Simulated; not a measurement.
# YbB2 (AlB2 type): from the first guess to the electronic structure, part 2 of 2

Aim: bring YbB2 (AlB2 type) to zero pressure, then compute its bands, density of states and charges. The start comes from a prototype table, not from a measured structure.

DFT PBE, scalar-relativistic, plane waves, PAW. The steps go on from the part before.

### Step 5. The electronic structure

Contents of input.yaml:

```yaml
crystal:
  lattice:
    - [3.2294254605, 0.0, 0.0]
    - [-1.6147127302, 2.7967644884, 0.0]
    - [0.0, 0.0, 3.846309828]
  atoms:
    - { symbol: Yb, position: [0.0, 0.0, 0.0] }
    - { symbol: B, position: [0.3333333333, 0.6666666667, 0.5] }
    - { symbol: B, position: [0.6666666667, 0.3333333333, 0.5] }
basis:
  ecutwfc: 420
  ecutrho_ratio: 4
kpoints:
  mp_grid: { grid: [12, 12, 10] }
  band_path:
    path:
      - [[0.0, 0.0, 0.0], [0.5, 0.0, 0.0], [0.33333333, 0.33333333, 0.0], [0.0, 0.0, 0.0], [0.0, 0.0, 0.5], [0.5, 0.0, 0.5], [0.33333333, 0.33333333, 0.5], [0.0, 0.0, 0.5]]
      - [[0.5, 0.0, 0.5], [0.5, 0.0, 0.0]]
      - [[0.33333333, 0.33333333, 0.5], [0.33333333, 0.33333333, 0.0]]
    npoints: 14
hamiltonian:
  xc: pbe
scf:
  occupations: { method: gaussian, width: 0.05 }
  n_extra_bands: 13
output:
  forces: true
  stress: true
  eigenvalues: true
  populations: true
  hubbard: { sites: [{ species: Yb, l: f }] }
  dos: { projected: true, de: 0.02, nscf_kmesh: { grid: [18, 18, 15] } }
  bader: true
  write_density: true
  write_potential: true
  elf: true
  volumetric_format: npy
```

Command:

```console
$ dft run input.yaml --threads 2 --pin off --max-ram 2662MiB --backend cpu --events-out ev --progress --plain --runs-dir out
```

The log of the run:

```text
Warning: RAYON_NUM_THREADS=2 ignored (pool sized by the plan → 2); use --threads N
Yb: projections on atomic orbitals take those of the free atom [Kr 4d10] 4f14 5s2 5p6 5d0 6s2, of charge +0.00 (hamiltonian.pseudopotentials.projection_atoms); the dataset's partial waves leave at most 1.5e-4 of an orbital's norm unspanned inside its sphere
scf.n_extra_bands = 13 over 15 filled bands (N_el = 30.0): the run solves 28 bands
Engine: dft, aarch64-unknown-linux-gnu
Pseudopotentials: kind: paw
Pseudopotential: Yb, paw, valence charge 24, recommended cutoff 420 eV (normal), Yb.paw
Pseudopotential: B, paw, valence charge 3, recommended cutoff 420 eV (normal), B.paw
Functional definition: PBE
  parameter kappa = 0.804
  parameter beta = 0.06672455060314922
  exchange = pbe_x(kappa = kappa, mu = beta*pi^2/3)
  correlation = pbe_c(beta = beta)
Crystal: 3 atoms, lattice volume = 34.740 Å³
Basis set: ecut = 420 eV, 709 PW (Γ), exchange–correlation on 48×48×54 points (8 copies of the dense FFT grid, shifted against one another)
Bands: 28, of which v1, the nominal top of the filled ones, is band 15 counted from 1 (14 counted from 0)
Symmetry: 24 space group operations
Space group: P6/mmm (ITA 191), of the structure as read, at distance tolerance 3.3e-5 Å
k-points: 114 of 1440
Non-local potential: Yb, projectors of the file, l = 0: 3, l = 1: 2, l = 2: 2, l = 3: 3
Non-local potential: B, projectors of the file, l = 0: 2, l = 1: 2, l = 2: 1
PAW form: soft (Blöchl's): semilocal exchange-correlation on the pseudo side does not see the compensation charge
PAW one-centre angular grid: Yb, 590 points (default); XC on 64 Gauss nodes
PAW one-centre angular grid: B, 110 points (default); XC on 64 Gauss nodes
Initial density: superposition of atomic densities (neutral atoms: chi_scale 0, normalization atom), corrected by the library's trained network
Initial wavefunctions: pseudopotential atomic-orbital guess
Functional: x = pbe(κ = 0.804, μ = 0.2195149727645171), c = pbe(β = 0.06672455060314922)
SCF iter   1: F=—  HF=-14108.015639 eV  |F-HF|=—  |Δ(HF+E_count)|=         —  Δρ=1.49e-2  dr2=6.13e-2  ethr=1.77e-3  ⟨swp⟩=5.8  Hψ=16360  notcnv=0  defer=88
preconditioner: auto → none  [metal: Δε(μ)=0.001 eV  Ē_g=16.719 eV  σ=0.050 eV  W_gap=0.01  n_scr=8 (ndim 8)  ℏωp=33.3 eV  f_vac=0.000  D(μ)=3.55/eV (n_scr^D=52)  sad-step TF]
SCF iter   2: F=—  HF=-14108.008246 eV  |F-HF|=—  |Δ(HF+E_count)|=   7.39e-3  Δρ=7.64e-3  dr2=1.79e-2  ethr=2.04e-4  ⟨swp⟩=2.1  Hψ=5525  notcnv=0  defer=296
SCF iter   3: F=—  HF=-14108.006861 eV  |F-HF|=—  |Δ(HF+E_count)|=   1.39e-3  Δρ=1.70e-3  dr2=9.00e-4  ethr=5.98e-5  ⟨swp⟩=1.4  Hψ=2669  notcnv=0  defer=296
SCF iter   4: F=—  HF=-14108.006774 eV  |F-HF|=—  |Δ(HF+E_count)|=   8.72e-5  Δρ=1.50e-4  dr2=3.36e-6  ethr=3.00e-6  ⟨swp⟩=2.4  Hψ=3931  notcnv=0  defer=296
SCF iter   5: F=—  HF=-14108.006778 eV  |F-HF|=—  |Δ(HF+E_count)|=   3.70e-6  Δρ=3.86e-5  dr2=2.08e-7  ethr=1.12e-8  ⟨swp⟩=2.6  Hψ=4750  notcnv=0  defer=296
SCF iter   6: F=-14108.006778 eV  HF=-14108.006778 eV  |F-HF|=3.78e-9  |Δ(HF+E_count)|=   4.40e-8  Δρ=2.48e-5  dr2=6.69e-8  ethr=3.33e-10  ⟨swp⟩=16.0  Hψ=28003  notcnv=0
SCF 1 converged in 6 iterations: F = -14108.006778 eV  dr2 = 6.69e-8
NSCF: frozen V_eff on 129 k-points
NSCF: frozen V_eff on 296 k-points
SCF converged after 6 iterations
Free energy (F): -14108.006778 eV
Harris-Foulkes:  -14108.006778 eV  (|F-HF|=3.78e-9)
Internal energy: -14108.002394 eV  (E = F + TS)
E sigma→0 (E₀):  -14108.004586 eV
Entropy (-TS):   -0.004384 eV (-1.461 meV/atom)
Fermi energy:    14.734884 eV
--- Per-component energies (eV) ---
  E_band       = 161.397679
  E_kinetic    = 464.824810
  E_local      = -5710.194439  (includes V_loc(G=0)·N_el)
  E_nonlocal   = 545.592453
  E_hartree    = 2508.189157
  E_xc         = -234.243678
  E_vxc        = -288.547581  (∫ρ·V_xc dr)
  E_paw        = -7496.831047  (= ΣΔE_a)
  E_vpaw       = 133.330726  (= ΣTr[D̂ρ^β])
  E_aug_tail   = -0.000003  (compensation charges beyond the density's cutoff)
  E_ewald      = -4185.339647
  E_smearing   = -0.004384  (= −TS)
  E_closure    = -0.000000  (closes the sum)
  Σ components = -14108.006778   (vs F -14108.006778, Δ=0.00e0)
--- Forces (eV/Å), atoms counted from 1 ---
  atom   1  Yb    -0.00000000     0.00000000     0.00000000
  atom   2  B      0.00000000    -0.00000000     0.00000000
  atom   3  B     -0.00000000     0.00000000     0.00000000
  max |Σ_I F_I| component: 3.70e-17 eV/Å
--- Stress (GPa, compression-positive) ---
       -0.000485      -0.000000       0.000000
       -0.000000      -0.000485       0.000000
        0.000000       0.000000      -0.000468
  P = ⅓ Tr σ = -0.0005 GPa (-0.005 kbar)
--- Band table (eV; the first three rows and the last of 114) ---
  k-point 0: bands = ["-36.1424", "-8.3604", "-7.9868", "-7.9868", "3.6571", "13.0982", "14.0578", "14.2945", "14.2945", "14.3121", "14.3744", "14.3744", "14.3986", "14.3986", "14.4134", "14.7896", "21.1814", "21.1814", "21.2185", "21.5480", "21.5480", "22.1773", "22.1773", "23.2006", "24.7086", "31.6181", "31.6181", "32.8215"]
  k-point 1: bands = ["-36.1420", "-8.3850", "-7.9855", "-7.9855", "3.7869", "12.4520", "14.0578", "14.1688", "14.1688", "14.3341", "14.3806", "14.3806", "14.4135", "14.5917", "14.5917", "15.3944", "20.6307", "20.6307", "20.9508", "20.9508", "21.2461", "23.1345", "23.2871", "23.2871", "24.9795", "32.0378", "32.0378", "32.9594"]
  k-point 2: bands = ["-36.1410", "-8.4483", "-7.9822", "-7.9822", "4.1529", "11.3755", "14.0565", "14.0565", "14.0579", "14.3357", "14.3976", "14.3976", "14.4135", "14.8967", "14.8967", "16.4289", "19.6812", "19.6812", "20.3710", "20.3710", "21.3268", "22.9553", "24.7950", "24.7950", "25.7560", "31.3297", "33.1867", "33.1867"]
  k-point 113: bands = ["-36.0607", "-8.6476", "-8.6476", "-8.3124", "7.9222", "7.9222", "11.3110", "14.1525", "14.1525", "14.1814", "14.3614", "14.3660", "14.3660", "14.3843", "14.3843", "14.4624", "21.1655", "23.4159", "23.6077", "23.6077", "23.8219", "23.8219", "24.9560", "24.9560", "27.4559", "31.2960", "31.2960", "31.9105"]
--- Löwdin populations: 3 sites ---
  site symbol       q [e]
     0     Yb     23.7101
     1      B      3.1337
     2      B      3.1337
  spilling = 0.000754 (of n_electrons = 30.000000)
--- Bader charges: 3 sites ---
  site symbol  charge [e]  shift [e]
     0     Yb      1.3512     0.0000
     1      B     -0.6756     0.0000
     2      B     -0.6756     0.0000
  estimated error of the sums over rays = 4.6e-4 e
--- Occupation matrices: 1 shell (Löwdin-built; ε = 2.00e-2, provisional) ---
  Yb0 f_4F: site group D6h (6/mmm)
  Yb0 f_4F -      Tr n = 6.7705  λ = 0.952 0.952 0.954 0.971 0.971 0.983 0.987  [7× z3 0.14 E1u(0.29)]
  Tr n, λ and their labels are of the run-group-symmetrised matrices; stabiliser: 48 of 48 elements of G0×{1,Θ} (closed), max defect 5.9e-15 at τ = 4.2e-3
```

Run time: 18 s. Hardware: 2 threads of Arm Neoverse V1, shared host; peak memory 0.42 GiB.

In short: volume 11.580 Å³/atom, pressure 0.00 GPa, a metal on this mesh.

From the band file, the three levels under and over the Fermi level at the path's corners (eV, zero at the Fermi level):

```tsv
point	filled	empty
Γ	-0.34 -0.34 -0.32	0.06 6.45 6.45
M	-0.35 -0.31 -0.25	0.06 0.10 3.58
K	-0.36 -0.36 -0.25	0.17 0.17 4.16
A	-0.32 -0.28 -0.28	1.00 1.00 3.65
L	-0.30 -0.26 -0.07	5.51 6.25
H	-0.35 -0.35 -0.27	6.43
```

Empty levels over 7.0 eV, where the set of bands solved is no longer complete, are left out.

Bands that cross the Fermi level on the path (counted from 0), with the number of crossings: 13: 3, 14: 11, 15: 4.

States per cell in windows of 1 eV (zero at the Fermi level), total and by projection:

```tsv
from	to	total	Yb 4f	B 2p	Yb 5d
-7	-6	0.35	0.00	0.15	0.07
-6	-5	0.66	0.01	0.34	0.11
-5	-4	0.59	0.01	0.34	0.10
-4	-3	0.87	0.02	0.60	0.13
-3	-2	1.27	0.07	0.90	0.18
-2	-1	2.02	0.27	1.26	0.39
-1	0	14.19	13.05	0.67	0.40
0	1	1.36	0.45	0.41	0.46
1	2	0.62	0.05	0.17	0.38
2	3	0.26	0.01	0.08	0.16
3	4	0.87	0.02	0.33	0.45
4	5	0.97	0.01	0.29	0.56
5	6	1.17	0.01	0.32	0.65
```

The projection uses the shells of the potentials' files: it has no valence p orbitals on Yb, so such weight is missing from the shares.

The shells' filling, with natural orbitals sorted by occupation:

```tsv
shell	channel	electrons	over 0.8	0.2 to 0.8	under 0.2
Yb 4f (atom 1)	each spin	6.77	7	0	0
```

Density in a lattice plane of the grid's cell (edges 3.23 and 3.23 Å, at 0.500 of the third edge), which holds B.

Ten even steps from '0' (0.10 e/Å³) to '9' (0.76 e/Å³):
```
000012346789987543210000
001123467899986542110000
011234678999986532110000
122346788888876532211111
234567776667876543222122
345788753357886543332233
567898633478987654444445
788998645799987766655666
899998778999988877777788
899998888999999988889999
888777777888999987789999
766655666778999754689988
554444445678987433689876
333223334568875335788754
222122234567876667776543
111111223567888888764322
000001123568999987643211
000001124568999876432110
000001234578998764321000
000011235678887653211000
```
Columns run along the first of these edges and rows up along the second, over one cell in 24 and 20 even steps from the bottom left corner. Atoms in the plane (fractional): B at (0.33, 0.67), B at (0.67, 0.33).

ELF in the same plane.

Values, 12 rows by 12 columns:
```
0.12 0.21 0.40 0.60 0.74 0.81 0.81 0.76 0.61 0.40 0.21 0.12
0.25 0.40 0.53 0.57 0.51 0.47 0.52 0.58 0.54 0.40 0.26 0.21
0.50 0.60 0.57 0.30 0.09 0.07 0.31 0.58 0.61 0.50 0.40 0.40
0.73 0.74 0.51 0.09 0.00 0.08 0.51 0.75 0.73 0.61 0.54 0.61
0.86 0.81 0.47 0.07 0.08 0.47 0.81 0.86 0.75 0.58 0.58 0.76
0.89 0.81 0.52 0.31 0.51 0.81 0.88 0.81 0.51 0.31 0.52 0.81
0.86 0.76 0.58 0.58 0.75 0.86 0.81 0.47 0.08 0.07 0.47 0.81
0.73 0.61 0.54 0.61 0.73 0.75 0.51 0.08 0.00 0.09 0.51 0.74
0.50 0.40 0.40 0.50 0.61 0.58 0.31 0.07 0.09 0.30 0.57 0.60
0.25 0.21 0.26 0.40 0.54 0.58 0.52 0.47 0.51 0.57 0.53 0.40
0.12 0.12 0.21 0.40 0.61 0.76 0.81 0.81 0.74 0.60 0.40 0.21
0.07 0.12 0.25 0.50 0.73 0.86 0.89 0.86 0.73 0.50 0.25 0.12
```
Columns run along the first of these edges and rows up along the second, over one cell in 12 and 12 even steps from the bottom left corner. Atoms in the plane (fractional): B at (0.33, 0.67), B at (0.67, 0.33).

Both are smooth fields of the valence electrons: close to the nuclei they are not physical.

Maxima of ELF outside the ion cores: 0.89 on the B–B line, 0.9 Å from B; 0.69 beside B, off the lines to its neighbours, 1.0 Å from B.

ELF in the plane through atom 1 (Yb) and two of its nearest B neighbours, 7.2 Å on a side, that atom in the middle and its first bond to the right.

Ten even steps from '0' (0.01) to '9' (0.88):
```
0244310246788996337731379
3789862157756899877641135
6887984147400388764322111
5888973136511377521113455
2588740025666776310114677
1122100012345554311135773
3333221100011111233567983
6777654100366631146778998
7742365203799973147633699
8710056315886885136500178
9963367413799973025632477
8998776411366630014567776
3897653321111100011223333
3775311134555432100012211
7764110136776665200478852
5543111257731156313798885
1112234678830047414897886
5311467789986577512689873
9731377336998876420134420
```
Atoms in the plane (Å from the middle): B (0.1, -2.7), B (-2.7, 0.0), Yb (2.8, -2.7), B (2.7, 0.0), Yb (0.0, 0.0), B (-0.1, 2.7), Yb (-2.8, 2.7).

### Step 6. Outcome

This closing draws on all 2 parts. Changes of volume or cell count from the first structure of part 1.

| quantity | value |
| --- | --- |
| space group | P6/mmm (No. 191) |
| conventional cell | a = 3.229 Å, b = 3.229 Å, c = 3.846 Å, α = 90.00°, β = 90.00°, γ = 120.00° |
| volume | 11.580 Å³/atom |
| pressure | 0.00 GPa |
| gap | none (metal) |
| states at the Fermi level | about 12 (mean within 0.5 eV; 3.6 at the level itself) per eV per cell |
| Bader charges | Yb +1.35; B -0.68 e |
| highest ELF outside the cores | 0.89, about 0.9 Å from B |

In words: From the first run shown, the volume went from 15.03 to 11.58 Å³/atom (-22.9 %) in 2 runs, where the pressure is zero within 0.01 GPa. It comes out metallic; the largest share of the states at the Fermi level is Yb 4f (76 % of the projected weight). Yb gives up the most charge, +1.35 e by Bader's partition. Spin polarisation wasn't allowed in this run. No U acts on the 4f shell, so its levels can lie too near the Fermi level. Spin–orbit coupling is left out, though the cell holds Yb; it splits the 4f levels.
